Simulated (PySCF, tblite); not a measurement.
**C₂H₄BNO: geometry, infrared bands, NMR shifts and spin-spin couplings**

Aim: predict the infrared bands, NMR shifts and spin-spin couplings of C₂H₄BNO (`O[B@H-]1CC#[N+]1`).

The runs use tblite 0.8.0 and PySCF 2.14.0, with density-fitted response routines of our own; the level of theory stands in each step. All values are computed, except where a source is named. Atoms count from 0, in the outputs and in this text.

## Step 1: Starting geometry

9 atoms, charge 0, multiplicity 1; geometry from: force field or distance geometry start.

Bonds of the start (Å): O0–B1 1.46, B1–C2 1.64, C2–C3 1.43, C3–N4 1.13, N4–B1 1.51, O0–H5 0.99, B1–H6 1.21, C2–H7 1.11, C2–H8 1.11.

## Step 2: Optimising the geometry with GFN2-xTB

What the job is given:

```
{"job": {"kind": "relax", "xc": "GFN2-xTB", "basis": "xTB"}, "charge": 0, "multiplicity": 1}
O     -2.936000     1.920600    -1.796800
B     -1.715100     1.167300    -1.512700
C     -1.981300    -0.130300    -0.543400
C     -1.578900    -0.517400    -1.860400
N     -1.342800     0.250500    -2.658300
H     -3.112100     2.476700    -0.992900
H     -0.796200     1.863800    -1.159400
H     -3.052000    -0.347600    -0.338300
H     -1.214100    -0.320400     0.229200
```

On the command line:

```
$ OMP_NUM_THREADS=1 python probes_run.py task.json out
```

This one command runs all jobs of the session in turn.

What it wrote:

```text
step      E/eV     max force
  0    -392.92055    9.880
  1    -392.69591    9.870
  2    -393.60170    4.545
  3    -393.69440    7.300
  4    -393.90321    0.890
  5    -393.95465    0.714
  6    -394.01947    0.744
  7    -394.03260    0.335
  8    -394.04858    0.481
  9    -394.06721    0.840
 10    -394.10191    1.020
 11    -394.14059    1.084
 12    -394.20158    0.937
 13    -394.30117    1.303
 14    -394.37150    1.884
 15    -394.48627    1.438
 16    -394.54040    1.594
 17    -394.61263    1.053
 18    -394.54593    4.397
 19    -394.70550    2.596
 20    -394.77911    1.487
 21    -394.85992    0.991
 22    -395.03747    2.584
 23    -395.16974    1.500
 24    -395.29709    0.949
 25    -395.39945    1.526
 26    -395.38268    1.840
 27    -395.46704    0.816
 28    -395.50854    0.749
 29    -395.60564    0.433
 30    -395.61673    0.353
 31    -395.62203    0.419
 32    -395.63165    0.439
 33    -395.63811    0.331
 34    -395.64340    0.230
 35    -395.64757    0.222
 36    -395.65224    0.233
 37    -395.65639    0.269
 38    -395.65955    0.239
 39    -395.66222    0.177
 40    -395.66464    0.170
 41    -395.66651    0.140
 42    -395.66797    0.169
 43    -395.66909    0.110
 44    -395.66993    0.145
 45    -395.67058    0.066
 46    -395.67109    0.067
 47    -395.67151    0.076
 48    -395.67178    0.072
 49    -395.67193    0.049
 50    -395.67203    0.040
 51    -395.67215    0.034
 52    -395.67236    0.039
 53    -395.67264    0.051
 54    -395.67289    0.044
 55    -395.67304    0.039
 56    -395.67313    0.033
 57    -395.67323    0.023
 58    -395.67335    0.025
 59    -395.67345    0.031
 60    -395.67352    0.034
 61    -395.67360    0.035
 62    -395.67373    0.042
 63    -395.67396    0.047
 64    -395.67428    0.055
 65    -395.67458    0.061
 66    -395.67482    0.057
 67    -395.67508    0.048
 68    -395.67547    0.048
 69    -395.67597    0.056
 70    -395.67647    0.064
 71    -395.67692    0.064
 72    -395.67744    0.060
 73    -395.67834    0.065
 74    -395.67991    0.092
 75    -395.68144    0.081
 76    -395.67294    0.667
 77    -395.68206    0.117
 78    -395.68214    0.119
 79    -395.68227    0.027
 80    -395.68231    0.020
 81    -395.68234    0.018
 82    -395.68237    0.016
 83    -395.68240    0.011
 84    -395.68241    0.014
 85    -395.68241    0.016
 86    -395.68242    0.012
 87    -395.68242    0.006
```

Relaxation path: (not every step is listed) (the energy doesn't fall at every step)

```csv
step,energy from step 0 (eV),largest force (eV/Å)
0,0.0000,9.8801
1,0.2246,9.8702
2,-0.6812,4.5446
3,-0.7738,7.3002
4,-0.9827,0.8901
5,-1.0341,0.7136
6,-1.0989,0.7438
7,-1.1121,0.3352
8,-1.1280,0.4806
15,-1.5657,1.4384
22,-2.1169,2.5841
29,-2.6851,0.4332
36,-2.7317,0.2327
43,-2.7485,0.1097
50,-2.7515,0.0399
57,-2.7527,0.0232
64,-2.7537,0.0549
71,-2.7564,0.0641
78,-2.7616,0.1185
82,-2.7618,0.0157
83,-2.7618,0.0110
84,-2.7619,0.0141
85,-2.7619,0.0156
86,-2.7619,0.0124
87,-2.7619,0.0057
```

Distances of close pairs at the start and the end, largest changes first:

```csv
bond,before (Å),after (Å),change (Å)
B1–N4,1.514,3.482,+1.969
B1–C3,1.726,2.504,+0.778
O0–B1,1.462,1.326,-0.137
B1–C2,1.641,1.604,-0.038
O0–H5,0.993,0.957,-0.036
B1–H6,1.206,1.180,-0.026
C2–H7,1.112,1.092,-0.020
C2–H8,1.105,1.093,-0.012
```

The next job starts from the end point, and lists it.

## Step 3: Infrared spectrum with GFN2-xTB

What the job is given:

```
{"job": {"kind": "ir", "xc": "GFN2-xTB", "basis": "xTB"}, "charge": 0, "multiplicity": 1}
O     -3.131933     2.145836    -0.878832
B     -1.949834     1.557984    -1.000639
C     -1.925927    -0.038933    -0.855541
C     -1.391449    -0.650989    -2.038469
N     -0.972274    -1.127746    -2.990364
H     -3.187668     3.097842    -0.963826
H     -0.950036     2.152115    -1.201979
H     -2.928206    -0.437684    -0.686857
H     -1.291102    -0.335210    -0.016325
```

What it wrote:

```text
mode    cm-1     km/mol
  1      37.1      2.42
  2     181.3      6.24
  3     351.0      9.76
  4     381.0      6.25
  5     469.4     19.60
  6     607.0     37.10
  7     762.6     49.93
  8     837.7    167.20
  9     858.5     74.87
 10     995.7    121.21
 11    1012.1     11.99
 12    1079.0      9.13
 13    1114.7    110.10
 14    1197.3     57.75
 15    1334.1    346.65
 16    1410.6     11.04
 17    2406.7    275.68
 18    2550.7    170.10
 19    2962.0     12.03
 20    2986.2     11.70
 21    3604.2     16.72
```

Which atoms move in the most intense modes:

```csv
cm⁻¹,km/mol,atoms
838,167.2,"H6 37 %, B1 26 %, C2 11 %"
858,74.9,"H5 41 %, C2 25 %, B1 19 %"
996,121.2,"H5 28 %, H6 23 %, C2 20 %, H7 10 %"
1115,110.1,"H6 42 %, B1 21 %, O0 17 %, H5 13 %"
1197,57.8,"C2 37 %, H7 33 %, H8 19 %"
1334,346.6,"B1 63 %, O0 24 %"
2407,275.7,"C3 60 %, N4 39 %"
2551,170.1,H6 92 %
```

The optimised geometry no longer has the bonds of the starting formula, so what follows describes that rearranged structure.

## Step 4: Nuclear shieldings: PBE0/pcSseg-1

Same as in step 3 but for these lines:

```diff
@@ -1,2 +1,2 @@
-{"job": {"kind": "ir", "xc": "GFN2-xTB", "basis": "xTB"}, "charge": 0, "multiplicity": 1}
+{"job": {"kind": "nmr", "xc": "PBE0", "basis": "pcSseg-1"}, "charge": 0, "multiplicity": 1}
 O     -3.131933     2.145836    -0.878832
```

Level: GIAO PBE0/pcSseg-1 NMR shielding, non-relativistic, gas phase.

What it wrote:

```text
coarse grid: 7888 points
cycle   1  E = -233.0433904565  dE =  6.264e-01  |g| = 7.020e-01  |ddm| = 2.650e+00
cycle   2  E = -232.8285029898  dE =  2.149e-01  |g| = 1.256e+00  |ddm| = 1.449e+00
cycle   3  E = -233.1350704829  dE = -3.066e-01  |g| = 1.839e-01  |ddm| = 9.896e-01
cycle   4  E = -233.1414545006  dE = -6.384e-03  |g| = 7.675e-02  |ddm| = 1.553e-01
cycle   5  E = -233.1425967438  dE = -1.142e-03  |g| = 1.927e-02  |ddm| = 6.349e-02
cycle   6  E = -233.1426763442  dE = -7.960e-05  |g| = 2.844e-03  |ddm| = 1.459e-02
cycle   7  E = -233.1426780484  dE = -1.704e-06  |g| = 8.893e-04  |ddm| = 2.468e-03
final grid: 77312 points
cycle   8  E = -233.1790987179  dE = -2.703e-05  |g| = 7.595e-03  |ddm| = 1.915e-02
cycle   9  E = -233.1790890572  dE =  9.661e-06  |g| = 1.068e-02  |ddm| = 1.142e-02
cycle  10  E = -233.1791106551  dE = -2.160e-05  |g| = 1.159e-03  |ddm| = 6.691e-03
cycle  11  E = -233.1791109176  dE = -2.624e-07  |g| = 2.178e-04  |ddm| = 9.631e-04
cycle  12  E = -233.1791109197  dE = -2.169e-09  |g| = 1.879e-04  |ddm| = 2.310e-04
cycle  13  E = -233.1791109271  dE = -7.406e-09  |g| = 3.271e-05  |ddm| = 1.295e-04
cycle  14  E = -233.1791109274  dE = -2.379e-10  |g| = 6.430e-06  |ddm| = 2.937e-05
converged SCF energy = -233.1791109274

GIAO shielding tensors (ppm)
atom      isotropic    diamagn.    paramagn.     s11        s22        s33       span
  0 O      136.759     378.113    -241.354    -35.257    140.893    304.642    339.899
  1 B       55.973     192.586    -136.613     25.546     41.513    100.861     75.314
  2 C      176.345     253.201     -76.856    161.462    181.137    186.436     24.974
  3 C       66.515     259.911    -193.396    -47.091    -44.793    291.429    338.520
  4 N      -30.016     340.252    -370.268   -203.491   -194.063    307.506    510.997
  5 H       25.040      27.373      -2.332     21.248     21.523     32.350     11.101
  6 H       26.333      30.689      -4.356     25.086     25.899     28.013      2.928
  7 H       29.879      27.289       2.590     25.871     28.739     35.026      9.155
  8 H       29.838      33.398      -3.560     25.474     28.396     35.645     10.171
```

Run time: 6 s. Hardware: 1 thread of Arm Neoverse V2, shared host; peak memory 0.47 GiB.

The references, computed at this level on geometries of the same kind, shield at (ppm): ¹H TMS 31.72, ¹³C TMS 186.9, ¹⁵N NH3 267.7, ¹⁷O H2O 336.1, ¹¹B BF3·OEt2 100.1. Their shielding less the atom's gives the shift. The references are single molecules in the gas phase, so shifts against H2O, NH3, PH3, H3PO4 or CFCl3 are not on the usual liquid scales and can be off by tens of ppm. Each atom is listed at this fixed geometry, with no averaging over motion; a spectrum would average atoms that exchange fast.

```csv
atoms,σ (ppm),δ (ppm)
C3,66.5,120.4
C2,176.3,10.6
H5,25.04,6.68
H6,26.33,5.38
H8,29.84,1.88
H7,29.88,1.84
O0,136.8,199.3
B1,56.0,44.1
N4,-30.0,297.7
```

Charges from the same density, by scheme (e):

```csv
atoms,Mulliken,IAO,Hirshfeld,ESP fit
O0,-0.35,-0.49,-0.22,-0.63
B1,0.41,0.32,0.22,0.60
C2,-0.39,-0.47,-0.12,-0.46
C3,0.01,0.15,0.08,0.42
N4,-0.25,-0.27,-0.25,-0.50
```

Mayer bond orders: O0–B1 1.38, B1–C2 0.89, C2–C3 1.04, C3–N4 3.05, N4–B1 0.02.


## Step 5: Spin-spin couplings: B3LYP/pcJ-1

Same as in step 4 but for these lines:

```diff
@@ -1,2 +1,2 @@
-{"job": {"kind": "nmr", "xc": "PBE0", "basis": "pcSseg-1"}, "charge": 0, "multiplicity": 1}
+{"job": {"kind": "j", "xc": "B3LYP", "basis": "pcJ-1"}, "charge": 0, "multiplicity": 1}
 O     -3.131933     2.145836    -0.878832
```

With the program's defaults for keys left out, this is: B3LYP/pcJ-1 indirect spin-spin coupling, non-relativistic, gas phase.

What it wrote:

```text
coarse grid: 7888 points
cycle   1  E = -233.3339557702  dE =  5.914e-01  |g| = 7.814e-01  |ddm| = 2.533e+00
cycle   2  E = -233.0243786974  dE =  3.096e-01  |g| = 1.480e+00  |ddm| = 1.704e+00
cycle   3  E = -233.4408672186  dE = -4.165e-01  |g| = 2.185e-01  |ddm| = 1.210e+00
cycle   4  E = -233.4494333984  dE = -8.566e-03  |g| = 1.036e-01  |ddm| = 1.879e-01
cycle   5  E = -233.4514528499  dE = -2.019e-03  |g| = 3.138e-02  |ddm| = 8.565e-02
cycle   6  E = -233.4516535942  dE = -2.007e-04  |g| = 3.932e-03  |ddm| = 2.179e-02
cycle   7  E = -233.4516567725  dE = -3.178e-06  |g| = 1.316e-03  |ddm| = 3.380e-03
final grid: 77312 points
cycle   8  E = -233.4974843239  dE = -1.063e-04  |g| = 5.255e-03  |ddm| = 1.539e-02
cycle   9  E = -233.4974825821  dE =  1.742e-06  |g| = 5.690e-03  |ddm| = 7.172e-03
cycle  10  E = -233.4974898186  dE = -7.236e-06  |g| = 7.929e-04  |ddm| = 3.909e-03
cycle  11  E = -233.4974898547  dE = -3.611e-08  |g| = 6.651e-04  |ddm| = 8.755e-04
cycle  12  E = -233.4974899274  dE = -7.276e-08  |g| = 1.400e-04  |ddm| = 4.325e-04
cycle  13  E = -233.4974899312  dE = -3.808e-09  |g| = 4.168e-05  |ddm| = 1.021e-04
cycle  14  E = -233.4974899316  dE = -3.432e-10  |g| = 8.815e-06  |ddm| = 3.408e-05
converged SCF energy = -233.4974899316

Indirect spin-spin couplings (Hz)
  i      j    bonds     total        FC       PSO       DSO        SD
  0 O    1 B    1     -9.407   -16.723     7.678    -0.071    -0.292
  0 O    2 C    2    -14.422   -14.878     0.441     0.000     0.014
  0 O    3 C    3     -2.167    -2.113    -0.084     0.014     0.016
  0 O    4 N    2      0.088     0.102    -0.025    -0.014     0.024
  0 O    5 H    1    -90.148   -78.853   -10.570    -0.246    -0.478
  0 O    6 H    2      1.022     0.168     0.756     0.243    -0.146
  0 O    7 H    3     -3.658    -3.891     0.242    -0.054     0.045
  0 O    8 H    3     -2.340    -2.500    -0.013     0.176    -0.003
  1 B    2 C    1     54.874    55.496    -1.361     0.251     0.487
  1 B    3 C    2     -3.362    -3.320    -0.015     0.072    -0.099
  1 B    4 N    1     -0.933    -0.782    -0.056     0.030    -0.125
  1 B    5 H    2     -1.519     0.345    -0.294    -1.425    -0.146
  1 B    6 H    1    151.844   151.817    -1.405     0.937     0.496
  1 B    7 H    2     -8.308    -8.146    -0.016    -0.193     0.046
  1 B    8 H    2     -6.581    -6.663     0.048    -0.110     0.146
  2 C    3 C    1     62.674    64.047    -1.874     0.224     0.277
  2 C    4 N    2      3.219     2.795     0.486     0.075    -0.136
  2 C    5 H    3     11.637    11.729     0.569    -0.671     0.010
  2 C    6 H    2     17.352    17.491    -0.049    -0.110     0.020
  2 C    7 H    1    135.202   133.111     1.144     0.789     0.158
  2 C    8 H    1    129.994   127.708     1.365     0.767     0.155
  3 C    4 N    1    -21.684   -15.397    -0.017    -0.000    -6.270
  3 C    6 H    3      0.443     0.442    -0.013     0.077    -0.062
  3 C    7 H    2    -10.533   -10.637     0.014    -0.061     0.151
  3 C    8 H    2    -13.968   -14.091     0.014    -0.060     0.169
  4 N    5 H    3     -0.074    -0.087    -0.122     0.134     0.001
  4 N    6 H    2     -0.012    -0.004    -0.036     0.071    -0.044
  4 N    7 H    3     -1.544    -1.472    -0.342     0.217     0.054
  4 N    8 H    3     -1.701    -1.607    -0.357     0.221     0.043
  5 H    6 H    3      5.383     5.868     0.385    -0.921     0.050
  5 H    8 H    4     -0.582    -0.407     2.050    -2.231     0.006
  6 H    7 H    3      5.929     6.025     2.099    -2.205     0.009
  6 H    8 H    3      0.593     0.577     0.511    -0.547     0.052
  7 H    8 H    2    -17.060   -17.404     2.593    -2.435     0.186
```

Wall time 21 s (1 thread of Arm Neoverse V2, shared host); peak memory 0.72 GiB.

A choice of the couplings up to four bonds, sorted by the number of bonds; isotopes 11B, 13C, 1H, 15N, 17O:

```csv
pair,bonds,J (Hz),Fermi contact (Hz),dihedral (°)
B1–H6,1,151.8,151.8,–
C2–H7,1,135.2,133.1,–
C2–H8,1,130.0,127.7,–
O0–H5,1,-90.1,-78.9,–
C2–C3,1,62.7,64.0,–
B1–C2,1,54.9,55.5,–
C3–N4,1,-21.7,-15.4,–
O0–B1,1,-9.4,-16.7,–
C2–H6,2,17.4,17.5,–
H7–H8,2,-17.1,-17.4,–
O0–C2,2,-14.4,-14.9,–
C3–H8,2,-14.0,-14.1,–
C3–H7,2,-10.5,-10.6,–
B1–H7,2,-8.3,-8.1,–
B1–H8,2,-6.6,-6.7,–
B1–C3,2,-3.4,-3.3,–
C2–N4,2,3.2,2.8,–
C2–H5,3,11.6,11.7,-180
H6–H7,3,5.9,6.0,-179
H5–H6,3,5.4,5.9,1
O0–H7,3,-3.7,-3.9,1
O0–H8,3,-2.3,-2.5,-119
O0–C3,3,-2.2,-2.1,–
N4–H8,3,-1.7,-1.6,–
N4–H7,3,-1.5,-1.5,–
```

Quadrupole couplings from the field gradients of the same density:

```csv
atom,isotope,eQq/h (MHz),η
O0,17O,-7.693,0.33
N4,14N,-4.527,0.06
B1,11B,4.163,0.26
```

## Step 6: Summary of results

| quantity | value |
| --- | --- |
| strongest single infrared mode (GFN2-xTB) | 1334 cm⁻¹, 347 km/mol |
| zero-point energy (GFN2-xTB) | 38.8 kcal/mol |
| ¹³C shifts against TMS (PBE0/pcSseg-1) | 120.4, 10.6 ppm |
| ¹H shifts against TMS (PBE0/pcSseg-1) | 6.68, 5.38, 1.88, 1.84 ppm |
| ¹⁷O shifts against H2O (PBE0/pcSseg-1) | 199.3 ppm |
| ¹¹B shifts against BF3·OEt2 (PBE0/pcSseg-1) | 44.1 ppm |
| ¹⁵N shifts against NH3 (PBE0/pcSseg-1) | 297.7 ppm |
| largest coupling of the table (B3LYP/pcJ-1) | ¹J(B,H) B1–H6, 151.8 Hz |

The optimisation took 87 steps and gained 2.762 eV; among the close pairs (by a distance rule), B1–N4 changed most, from 1.514 to 3.482 Å. All 21 modes are real, so the xTB geometry is a minimum. The strongest single mode, at 1334 cm⁻¹, moves mainly B1. GFN2-xTB is a fitted tight-binding method: band positions and strengths are rough. Its intensities can rank the bands wrongly. The structure rearranged or came apart on optimisation; the results belong to the end geometry, not to the formula as drawn. Shifts at one fixed geometry are not the observed spectrum, which averages over the motion. At PBE0/pcSseg-1: The largest span, 511 ppm, is at N4, where the paramagnetic term is -370 ppm. Of the pairs tabulated at B3LYP/pcJ-1, B1–H6 couples most strongly (151.8 Hz; Fermi contact 151.8 Hz).
